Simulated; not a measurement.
# ScSF: a trial structure relaxed, part 3 of 3

Aim: relax a trial structure of ScSF and see where it ends, then test the end with a random kick.

DFT PBE+D3(BJ), scalar-relativistic, plane waves, PAW. The steps go on from the part before.

### 8 Random kick, then relaxation

Atoms are moved at random (σ = 0.1 Å a coordinate) and the cell is strained at random (σ = 1.5 % a component).

Contents of input.yaml:

```yaml
crystal:
  lattice:
    - [-1.9633802862, -3.2037721641, -0.0172616625]
    - [1.9393194238, 1.10417883, 4.0686061965]
    - [-5.6515031392, 3.0659946126, -0.0107462948]
  atoms:
    - { symbol: Sc, position: [0.3233112867, 0.6325533099, 0.1285753678] }
    - { symbol: Sc, position: [0.8202816139, 0.6209488934, 0.5938839204] }
    - { symbol: S, position: [0.4758763436, 0.9891388674, 0.5062153157] }
    - { symbol: S, position: [1.0136560684, 0.9526719162, 0.9965765869] }
    - { symbol: F, position: [0.7364579914, 0.450233001, 0.2491205481] }
    - { symbol: F, position: [0.1910501561, 0.475720932, 0.712506081] }
basis:
  ecutwfc: 420
kpoints:
  mp_grid: { grid: [4, 4, 2] }
hamiltonian:
  xc: pbe
  dispersion: d3bj
scf:
  occupations: { method: gaussian, width: 0.1 }
  lower_state_search: "off"
output:
  forces: true
  stress: true
  eigenvalues: true
relax:
  adjacent_minimum: "off"
  f_tol: 0.025
  max_steps: 60
  cell: { stress_tol: 0.25 }
```

Command:

```sh
> dft run input.yaml --threads 1 --pin off --max-ram 2560MiB --backend cpu --events-out ev --progress --plain --runs-dir out
```

The program printed:

```text
Warning: RAYON_NUM_THREADS=1 ignored (pool sized by the plan → 1); use --threads N
Engine: dft, aarch64-unknown-linux-gnu
Pseudopotentials: kind: paw
Pseudopotential: Sc, paw, valence charge 11, recommended cutoff 420 eV (normal), Sc.paw
Pseudopotential: S, paw, valence charge 6, recommended cutoff 420 eV (normal), S.paw
Pseudopotential: F, paw, valence charge 7, recommended cutoff 420 eV (normal), F.paw
Functional definition: PBE
  parameter kappa = 0.804
  parameter beta = 0.06672455060314922
  exchange = pbe_x(kappa = kappa, mu = beta*pi^2/3)
  correlation = pbe_c(beta = beta)
Crystal: 6 atoms, lattice volume = 97.905 Å³
Basis set: ecut = 420 eV, 1915 PW (Γ), exchange–correlation on 54×64×90 points (8 copies of the dense FFT grid, shifted against one another)
Bands: 30, of which v1, the nominal top of the filled ones, is band 24 counted from 1 (23 counted from 0)
Symmetry: 1 space group operations
Space group: P1 (ITA 1), of the structure as read, at distance tolerance 4.6e-5 Å
k-points: 20 of 32 (time reversal used)
Non-local potential: Sc, projectors of the file, l = 0: 3, l = 1: 2, l = 2: 3, l = 3: 1
Non-local potential: S, projectors of the file, l = 0: 2, l = 1: 2, l = 2: 2
Non-local potential: F, projectors of the file, l = 0: 2, l = 1: 2, l = 2: 1
PAW form: soft (Blöchl's): semilocal exchange-correlation on the pseudo side does not see the compensation charge
PAW one-centre angular grid: Sc, 590 points (default); XC on 64 Gauss nodes
PAW one-centre angular grid: S, 110 points (default); XC on 64 Gauss nodes
PAW one-centre angular grid: F, 110 points (default); XC on 64 Gauss nodes
Initial density: superposition of atomic densities (neutral atoms: chi_scale 0, normalization atom), corrected by the library's trained network
Initial wavefunctions: pseudopotential atomic-orbital guess
Functional: x = pbe(κ = 0.804, μ = 0.2195149727645171), c = pbe(β = 0.06672455060314922)
SCF iter   1: F=—  HF=-7703.992347 eV  |F-HF|=—  |Δ(HF+E_count)|=         —  Δρ=2.97e-3  dr2=7.66e-3  ethr=1.77e-3  ⟨swp⟩=5.0  Hψ=2464  notcnv=0
preconditioner: auto → Resta (q_TF=auto, 2.423 Å⁻¹)  ε∞=8.1  [insulator: Δε(μ)=2.362 eV  Ē_g=7.469 eV  σ=0.100 eV  W_gap=1.00  n_scr=24 (ndim 8)  ℏωp=19.9 eV  f_vac=0.026  D(μ)=0.00/eV (n_scr^D=0)  ε∞_Penn≈8.1]
SCF iter   2: F=—  HF=-7703.991529 eV  |F-HF|=—  |Δ(HF+E_count)|=   8.18e-4  Δρ=1.63e-3  dr2=1.58e-3  ethr=1.60e-5  ⟨swp⟩=2.9  Hψ=1162  notcnv=0
SCF iter   3: F=—  HF=-7703.991894 eV  |F-HF|=—  |Δ(HF+E_count)|=   3.65e-4  Δρ=6.63e-4  dr2=4.83e-4  ethr=3.29e-6  ⟨swp⟩=2.8  Hψ=939  notcnv=0
SCF iter   4: F=—  HF=-7703.991945 eV  |F-HF|=—  |Δ(HF+E_count)|=   5.14e-5  Δρ=1.66e-4  dr2=2.92e-5  ethr=1.01e-6  ⟨swp⟩=2.0  Hψ=816  notcnv=0
SCF iter   5: F=—  HF=-7703.991844 eV  |F-HF|=—  |Δ(HF+E_count)|=   1.01e-4  Δρ=6.94e-5  dr2=6.15e-6  ethr=6.08e-8  ⟨swp⟩=2.0  Hψ=898  notcnv=0
SCF iter   6: F=—  HF=-7703.991845 eV  |F-HF|=—  |Δ(HF+E_count)|=   1.16e-6  Δρ=3.03e-5  dr2=7.00e-7  ethr=1.28e-8  ⟨swp⟩=2.0  Hψ=829  notcnv=0
SCF iter   7: F=—  HF=-7703.991845 eV  |F-HF|=—  |Δ(HF+E_count)|=   1.91e-7  Δρ=1.48e-5  dr2=1.62e-7  ethr=1.46e-9  ⟨swp⟩=2.0  Hψ=894  notcnv=0
SCF iter   8: F=-7703.991845 eV  HF=-7703.991845 eV  |F-HF|=8.44e-9  |Δ(HF+E_count)|=   3.21e-8  Δρ=3.87e-6  dr2=1.50e-8  ethr=2.08e-10  ⟨swp⟩=8.5  Hψ=2230  notcnv=0
SCF 1 converged in 8 iterations: F = -7703.991845 eV  dr2 = 1.50e-8
relax step   1: F+E_penalty+E_count = -7703.99184540 eV  Δ(F+E_penalty+E_count) = +0.000e0 eV  max|allowed force component| = 1.094e0 eV/Å  Δτ_max = 0.0000 Å  P = +0.105 GPa  Ω = 97.905 Å³  (8 SCF iters, dr2 threshold 1.00e-7 eV, accepted)
Crystal: 6 atoms, lattice volume = 97.977 Å³
Basis set: ecut = 420 eV, 1927 PW (Γ), exchange–correlation on 54×64×90 points (8 copies of the dense FFT grid, shifted against one another)
Initial density: handed on by an earlier stage of this run
Initial wavefunctions: those handed on with the density
iter 1 solved again at ethr=9.90e-4 eV; its pass at ethr=3.10e-3 eV (dr2=4.75e-1 eV) is discarded
SCF iter   1: F=—  HF=-7704.453337 eV  |F-HF|=—  |Δ(HF+E_count)|=         —  Δρ=2.82e-2  dr2=4.78e-1  ethr=9.90e-4  ⟨swp⟩=1.0  Hψ=3475  notcnv=0
preconditioner: auto → Resta (q_TF=auto, 2.422 Å⁻¹)  ε∞=7.9  [insulator: Δε(μ)=2.366 eV  Ē_g=7.535 eV  σ=0.100 eV  W_gap=1.00  n_scr=24 (ndim 8)  ℏωp=19.9 eV  f_vac=0.027  D(μ)=0.00/eV (n_scr^D=0)  ε∞_Penn≈7.9]
SCF iter   2: F=—  HF=-7704.332301 eV  |F-HF|=—  |Δ(HF+E_count)|=   1.21e-1  Δρ=1.35e-2  dr2=1.21e-1  ethr=9.90e-4  ⟨swp⟩=2.0  Hψ=939  notcnv=0
SCF iter   3: F=—  HF=-7704.301624 eV  |F-HF|=—  |Δ(HF+E_count)|=   3.07e-2  Δρ=4.97e-3  dr2=1.67e-2  ethr=2.51e-4  ⟨swp⟩=2.1  Hψ=1047  notcnv=0  defer=5
SCF iter   4: F=—  HF=-7704.298386 eV  |F-HF|=—  |Δ(HF+E_count)|=   3.24e-3  Δρ=1.43e-3  dr2=2.00e-3  ethr=3.48e-5  ⟨swp⟩=2.0  Hψ=957  notcnv=0  defer=5
SCF iter   5: F=—  HF=-7704.298386 eV  |F-HF|=—  |Δ(HF+E_count)|=   3.88e-8  Δρ=3.86e-4  dr2=2.07e-4  ethr=4.16e-6  ⟨swp⟩=2.0  Hψ=778  notcnv=0  defer=5
SCF iter   6: F=—  HF=-7704.298765 eV  |F-HF|=—  |Δ(HF+E_count)|=   3.80e-4  Δρ=1.32e-4  dr2=2.26e-5  ethr=4.32e-7  ⟨swp⟩=2.3  Hψ=879  notcnv=0  defer=5
SCF iter   7: F=—  HF=-7704.298780 eV  |F-HF|=—  |Δ(HF+E_count)|=   1.43e-5  Δρ=5.74e-5  dr2=4.31e-6  ethr=4.70e-8  ⟨swp⟩=2.0  Hψ=976  notcnv=0  defer=5
SCF iter   8: F=-7704.298781 eV  HF=-7704.298780 eV  |F-HF|=1.73e-7  |Δ(HF+E_count)|=   6.73e-7  Δρ=2.15e-5  dr2=3.80e-7  ethr=1.25e-9  ⟨swp⟩=6.9  Hψ=2706  notcnv=0
SCF 2 converged in 8 iterations: F = -7704.298781 eV  dr2 = 3.80e-7
relax step   2: F+E_penalty+E_count = -7704.29878063 eV  Δ(F+E_penalty+E_count) = -3.069e-1 eV  max|allowed force component| = 7.022e-1 eV/Å  Δτ_max = 0.1965 Å  P = -0.357 GPa  Ω = 97.977 Å³  energy of the carried Pulay correction = -1.152e-4 eV  (8 SCF iters, dr2 threshold 6.00e-7 eV, accepted)
Crystal: 6 atoms, lattice volume = 96.242 Å³
Basis set: ecut = 420 eV, 1901 PW (Γ), exchange–correlation on 54×64×90 points (8 copies of the dense FFT grid, shifted against one another)
iter 1 solved again at ethr=5.25e-4 eV; its pass at ethr=3.10e-3 eV (dr2=2.52e-1 eV) is discarded
SCF iter   1: F=—  HF=-7704.522561 eV  |F-HF|=—  |Δ(HF+E_count)|=         —  Δρ=1.83e-2  dr2=2.53e-1  ethr=5.25e-4  ⟨swp⟩=1.0  Hψ=3356  notcnv=0
preconditioner: auto → Resta (q_TF=auto, 2.430 Å⁻¹)  ε∞=7.9  [insulator: Δε(μ)=2.359 eV  Ē_g=7.617 eV  σ=0.100 eV  W_gap=1.00  n_scr=24 (ndim 8)  ℏωp=20.0 eV  f_vac=0.022  D(μ)=0.00/eV (n_scr^D=0)  ε∞_Penn≈7.9]
SCF iter   2: F=—  HF=-7704.465156 eV  |F-HF|=—  |Δ(HF+E_count)|=   5.74e-2  Δρ=8.60e-3  dr2=5.14e-2  ethr=5.25e-4  ⟨swp⟩=2.1  Hψ=957  notcnv=0
SCF iter   3: F=—  HF=-7704.452593 eV  |F-HF|=—  |Δ(HF+E_count)|=   1.26e-2  Δρ=2.99e-3  dr2=7.46e-3  ethr=1.07e-4  ⟨swp⟩=2.0  Hψ=917  notcnv=0  defer=2
SCF iter   4: F=—  HF=-7704.451077 eV  |F-HF|=—  |Δ(HF+E_count)|=   1.52e-3  Δρ=8.81e-4  dr2=9.81e-4  ethr=1.55e-5  ⟨swp⟩=2.0  Hψ=869  notcnv=0  defer=2
SCF iter   5: F=—  HF=-7704.450967 eV  |F-HF|=—  |Δ(HF+E_count)|=   1.10e-4  Δρ=3.19e-4  dr2=1.74e-4  ethr=2.04e-6  ⟨swp⟩=2.6  Hψ=940  notcnv=0  defer=2
SCF iter   6: F=—  HF=-7704.450963 eV  |F-HF|=—  |Δ(HF+E_count)|=   4.56e-6  Δρ=1.25e-4  dr2=2.05e-5  ethr=3.63e-7  ⟨swp⟩=2.0  Hψ=816  notcnv=0  defer=2
SCF iter   7: F=—  HF=-7704.450971 eV  |F-HF|=—  |Δ(HF+E_count)|=   8.24e-6  Δρ=4.63e-5  dr2=1.86e-6  ethr=4.27e-8  ⟨swp⟩=2.0  Hψ=860  notcnv=0  defer=2
SCF iter   8: F=-7704.450971 eV  HF=-7704.450972 eV  |F-HF|=1.47e-7  |Δ(HF+E_count)|=   7.45e-7  Δρ=2.85e-5  dr2=5.87e-7  ethr=1.25e-9  ⟨swp⟩=6.5  Hψ=2481  notcnv=0
SCF 3 converged in 8 iterations: F = -7704.450971 eV  dr2 = 5.87e-7
relax step   3: F+E_penalty+E_count = -7704.45097139 eV  Δ(F+E_penalty+E_count) = -1.522e-1 eV  max|allowed force component| = 1.331e-1 eV/Å  Δτ_max = 0.1504 Å  P = -0.011 GPa  Ω = 96.242 Å³  energy of the carried Pulay correction = +2.673e-3 eV  (8 SCF iters, dr2 threshold 6.00e-7 eV, accepted)
[... 11 lines left out ...]
relax step   4: F+E_penalty+E_count = -7704.45359621 eV  Δ(F+E_penalty+E_count) = -2.625e-3 eV  max|allowed force component| = 2.613e-2 eV/Å  Δτ_max = 0.0162 Å  P = +0.242 GPa  Ω = 96.083 Å³  energy of the carried Pulay correction = +2.931e-3 eV  (6 SCF iters, dr2 threshold 6.00e-7 eV, accepted)
[... 10 lines left out ...]
relax step   5: F+E_penalty+E_count = -7704.45357567 eV  Δ(F+E_penalty+E_count) = +2.054e-5 eV  max|allowed force component| = 5.729e-3 eV/Å  Δτ_max = 0.0019 Å  P = -0.125 GPa  Ω = 96.412 Å³  energy of the carried Pulay correction = +2.397e-3 eV  (5 SCF iters, dr2 threshold 6.00e-7 eV, accepted)
[... 11 lines left out ...]
relax step   6: F+E_penalty+E_count = -7704.45343980 eV  Δ(F+E_penalty+E_count) = +1.359e-4 eV  max|allowed force component| = 5.538e-3 eV/Å  Δτ_max = 0.0000 Å  P = -0.135 GPa  Ω = 96.412 Å³  stress off target by 2.88e-1 GPa  SCF on the basis re-selected at this cell (its energy is not comparable with the rows above)  (6 SCF iters)
[... 11 lines left out ...]
relax step   7: F+E_penalty+E_count = -7704.45389717 eV  Δ(F+E_penalty+E_count) = -4.574e-4 eV  max|allowed force component| = 6.287e-3 eV/Å  Δτ_max = 0.0018 Å  P = +0.021 GPa  Ω = 96.254 Å³  energy of the carried Pulay correction = +2.184e-4 eV  (5 SCF iters, dr2 threshold 2.07e-7 eV, accepted)
iter 1 solved again at ethr=6.43e-8 eV; its pass at ethr=3.10e-3 eV (dr2=3.09e-5 eV) is discarded
SCF iter   1: F=—  HF=-7704.453659 eV  |F-HF|=—  |Δ(HF+E_count)|=         —  Δρ=2.79e-5  dr2=2.86e-7  ethr=6.43e-8  ⟨swp⟩=3.4  Hψ=3927  notcnv=0
preconditioner: auto → Resta (q_TF=auto, 2.430 Å⁻¹)  ε∞=7.8  [insulator: Δε(μ)=2.550 eV  Ē_g=7.678 eV  σ=0.100 eV  W_gap=1.00  n_scr=24 (ndim 8)  ℏωp=20.0 eV  f_vac=0.026  D(μ)=0.00/eV (n_scr^D=0)  ε∞_Penn≈7.8]
SCF iter   2: F=—  HF=-7704.453641 eV  |F-HF|=—  |Δ(HF+E_count)|=   1.71e-5  Δρ=1.41e-5  dr2=9.26e-8  ethr=5.95e-10  ⟨swp⟩=2.0  Hψ=1080  notcnv=0
SCF iter   3: F=—  HF=-7704.453642 eV  |F-HF|=—  |Δ(HF+E_count)|=   1.89e-7  Δρ=7.20e-6  dr2=2.89e-8  ethr=1.93e-10  ⟨swp⟩=2.0  Hψ=747  notcnv=0
SCF iter   4: F=—  HF=-7704.453642 eV  |F-HF|=—  |Δ(HF+E_count)|=   9.50e-8  Δρ=2.56e-6  dr2=8.04e-9  ethr=6.02e-11  ⟨swp⟩=2.0  Hψ=772  notcnv=0
SCF iter   5: F=—  HF=-7704.453642 eV  |F-HF|=—  |Δ(HF+E_count)|=   5.66e-9  Δρ=1.55e-6  dr2=1.52e-9  ethr=1.68e-11  ⟨swp⟩=2.0  Hψ=879  notcnv=0
SCF iter   6: F=-7704.453642 eV  HF=-7704.453642 eV  |F-HF|=1.20e-10  |Δ(HF+E_count)|=   2.10e-9  Δρ=7.76e-7  dr2=4.14e-10  ethr=3.13e-12  ⟨swp⟩=4.0  Hψ=1880  notcnv=0
SCF 8 converged in 6 iterations: F = -7704.453642 eV  dr2 = 4.14e-10
relax step   8: F+E_penalty+E_count = -7704.45364174 eV  Δ(F+E_penalty+E_count) = +2.554e-4 eV  max|allowed force component| = 6.178e-3 eV/Å  Δτ_max = 0.0000 Å  P = +0.016 GPa  Ω = 96.254 Å³  stress off target by 4.91e-2 GPa  SCF on the basis re-selected at this cell (its energy is not comparable with the rows above)  (6 SCF iters)
basis re-selected at this cell: Δ(F+E_penalty+E_count) = +2.554e-4 eV, ΔP = -0.005 GPa vs the last step (what re-selecting the basis moved, of the pressure what is left beyond the Pulay correction that the steps carried, after the strain that the cell walked since its last selection, with what the two solves' SCF thresholds leave and, on support functions, any second-order correction that the steps lacked; it is no measure of the basis error at this ecutwfc). This SCF's stress stands 4.91e-2 GPa from its target on what of the cell is left free (relax.cell.stress_tol is 2.50e-1 GPa) and its largest allowed force component is 6.18e-3 eV/Å (relax.f_tol is 2.50e-2 eV/Å): within both
SCF converged after 6 iterations
Free energy (F): -7704.453642 eV
Harris-Foulkes:  -7704.453642 eV  (|F-HF|=1.20e-10)
Internal energy: -7704.453642 eV  (E = F + TS)
E sigma→0 (E₀):  -7704.453642 eV
Fermi energy:    8.447946 eV
--- Per-component energies (eV) ---
  E_band       = -396.239664
  E_kinetic    = 1153.996910
  E_local      = -3259.293790  (includes V_loc(G=0)·N_el)
  E_nonlocal   = 361.912079
  E_hartree    = 1180.524043
  E_xc         = -567.233108
  E_vxc        = -643.996353  (∫ρ·V_xc dr)
  E_paw        = -3510.037094  (= ΣΔE_a)
  E_vpaw       = -369.911137  (= ΣTr[D̂ρ^β])
  E_aug_tail   = 0.004126  (compensation charges beyond the density's cutoff)
  E_ewald      = -3062.726778
  E_disp       = -1.600030  (pairwise vdW)
  E_smearing   = -0.000000  (= −TS)
  E_closure    = -0.000000  (closes the sum)
  Σ components = -7704.453642   (vs F -7704.453642, Δ=0.00e0)
--- Forces (eV/Å), atoms counted from 1 ---
  atom   1  Sc    -0.00032577     0.00078428     0.00617654
  atom   2  Sc     0.00040654    -0.00010978     0.00547052
  atom   3  S     -0.00099767    -0.00005274    -0.00241120
  atom   4  S     -0.00060174     0.00049277    -0.00276122
  atom   5  F      0.00049251    -0.00085691    -0.00291104
  atom   6  F      0.00107831    -0.00028721    -0.00357052
  max |Σ_I F_I| component: 5.22e-5 eV/Å
--- Stress (GPa, compression-positive) ---
       -0.008656      -0.005788      -0.001853
       -0.005788       0.012615      -0.012747
       -0.001853      -0.012747       0.044639
  P = ⅓ Tr σ = 0.0162 GPa (0.162 kbar)
--- Band table (eV; the first three rows and the last of 20) ---
  k-point 0: bands = ["-41.8378", "-41.8251", "-20.7081", "-20.4413", "-20.4109", "-20.4092", "-20.4053", "-20.3680", "-16.1414", "-15.8690", "-4.0732", "-3.6085", "1.6617", "1.6625", "1.7797", "1.9970", "2.0428", "2.6840", "4.7352", "5.4856", "6.1969", "6.2518", "7.1622", "7.1733", "10.0050", "10.2113", "10.2128", "10.8330", "11.2023", "11.6576"]
  k-point 1: bands = ["-41.8314", "-41.8314", "-20.5706", "-20.5704", "-20.4253", "-20.4253", "-20.3811", "-20.3811", "-15.9973", "-15.9969", "-3.8834", "-3.8832", "1.7510", "1.7515", "1.8514", "1.8518", "2.3535", "2.3539", "5.5292", "5.5293", "6.1674", "6.1675", "6.5941", "6.5942", "10.1564", "10.1566", "10.6856", "10.6858", "11.2205", "11.2207"]
  k-point 2: bands = ["-41.8375", "-41.8250", "-20.7082", "-20.4422", "-20.4171", "-20.4114", "-20.4098", "-20.3710", "-16.1330", "-15.8669", "-4.0568", "-3.5222", "1.4928", "1.6884", "1.6889", "2.0320", "2.3674", "2.4014", "5.2078", "5.5839", "5.7992", "6.4014", "7.1562", "7.1668", "10.0086", "10.1760", "10.1789", "10.4338", "10.7966", "11.0632"]
  k-point 19: bands = ["-41.8252", "-41.8250", "-20.7062", "-20.7055", "-20.4440", "-20.4421", "-20.3739", "-20.3682", "-15.8702", "-15.8658", "-3.6122", "-3.4342", "1.2203", "1.7794", "2.0209", "2.0413", "2.1489", "2.6864", "4.7331", "5.4843", "5.6474", "6.0552", "6.2105", "6.6416", "9.7249", "10.0035", "10.7070", "10.8331", "11.1346", "11.2010"]
--- Relaxed structure (6 steps of the walk, 6 accepted, 2 SCFs on fresh bases) ---
  F+E_penalty+E_count = -7704.45364174 eV   max|allowed force component| = 6.178e-3 eV/Å   (the final SCF, on the basis selected at the relaxed cell)
  cell:  # Å, volume = 96.2540 Å³
    - [-1.8393208012711995, -3.184334057863849, -0.0008347745626314899]
    - [1.8390558169807654, 1.062709263138755, 4.116456786676325]
    - [-5.508330027044651, 3.1784999025727942, -0.0016286645985872181]
  atoms:
    - { symbol: Sc, position: [0.30809566543466865, 0.6162203233208758, 0.10251823882645375] }
    - { symbol: Sc, position: [0.8080781527654994, 0.6162650682755154, 0.6025364882692787] }
    - { symbol: S, position: [0.48340392200788906, 0.9665995293008097, 0.49465528067104636] }
    - { symbol: S, position: [0.9834517342611582, 0.9665995758380564, 0.9946655013008792] }
    - { symbol: F, position: [0.7387782509585337, 0.4777780248315945, 0.2462439189914722] }
    - { symbol: F, position: [0.23882573467225165, 0.47780439833314864, 0.7462583918408698] }
```

Run time: 38 s. Hardware: 1 thread of Arm Neoverse V2, shared host; peak memory 0.35 GiB.

Relaxation path:

| step | energy from step 1 (eV/cell) | largest force component (eV/Å) | pressure (GPa) | volume (Å³) |
| --- | --- | --- | --- | --- |
| 1 | 0.0000 | 1.0944 | 0.11 | 97.90 |
| 2 | -0.3069 | 0.7022 | -0.36 | 97.98 |
| 3 | -0.4591 | 0.1331 | -0.01 | 96.24 |
| 4 | -0.4618 | 0.0261 | 0.24 | 96.08 |
| 5 | -0.4617 | 0.0057 | -0.12 | 96.41 |
| 6 | -0.4616 | 0.0055 | -0.14 | 96.41 |
| 7 | -0.4621 | 0.0063 | 0.02 | 96.25 |
| 8 | -0.4618 | 0.0062 | 0.02 | 96.25 |

Step 1 is the start. Steps 6, 8 each repeat the geometry before them on a plane-wave basis chosen anew, so the energy can jump there without any move.

|  | before | after | change |
| --- | --- | --- | --- |
| a (Å) | 3.758 | 3.677 | -2.1 % |
| b (Å) | 4.640 | 4.632 | -0.2 % |
| c (Å) | 6.430 | 6.360 | -1.1 % |
| α (°) | 104.79 | 103.26 | -1.5 % |
| β (°) | 86.98 | 89.98 | +3.4 % |
| γ (°) | 115.17 | 113.42 | -1.5 % |
| volume (Å³/atom) | 16.32 | 16.04 | -1.7 % |
| shortest distance (Å) | 2.037 | 2.194 | +7.7 % |
| space group (0.01 Å) | P1 | R3m | changed |

Against the unmoved cell on the same mesh the energy changed by 0.0 meV/atom and the volume by -0.0 %. At a tolerance of 0.1 Å, which suits this loose relaxation, its space group is R3m.

### 9 What came out

What follows sums up all 3 parts. Changes of volume or cell count from the first structure of part 1.

| quantity | value |
| --- | --- |
| symmetry at the end (tolerance 0.02 Å) | space group R3m (No. 160) |
| conventional cell | a = 3.673 Å, b = 3.673 Å, c = 12.362 Å, α = 90.00°, β = 90.00°, γ = 120.00° |
| volume | 16.04 Å³/atom |
| energy over the elements (uncorrected; H, N, O, F and Cl as molecules) | -2.72 eV/atom |
| gap on the mesh | 2.55 eV |

In words: The space group R3m (No. 160) is kept, and the volume per atom shrinks by 12.7 % from the first guess. It lies below the elements, which doesn't yet make it stable: competing phases were not computed in this session. It survived the kick, though modes of other wave vectors, which need another repeat, weren't probed. Other magnetic orders were not searched.
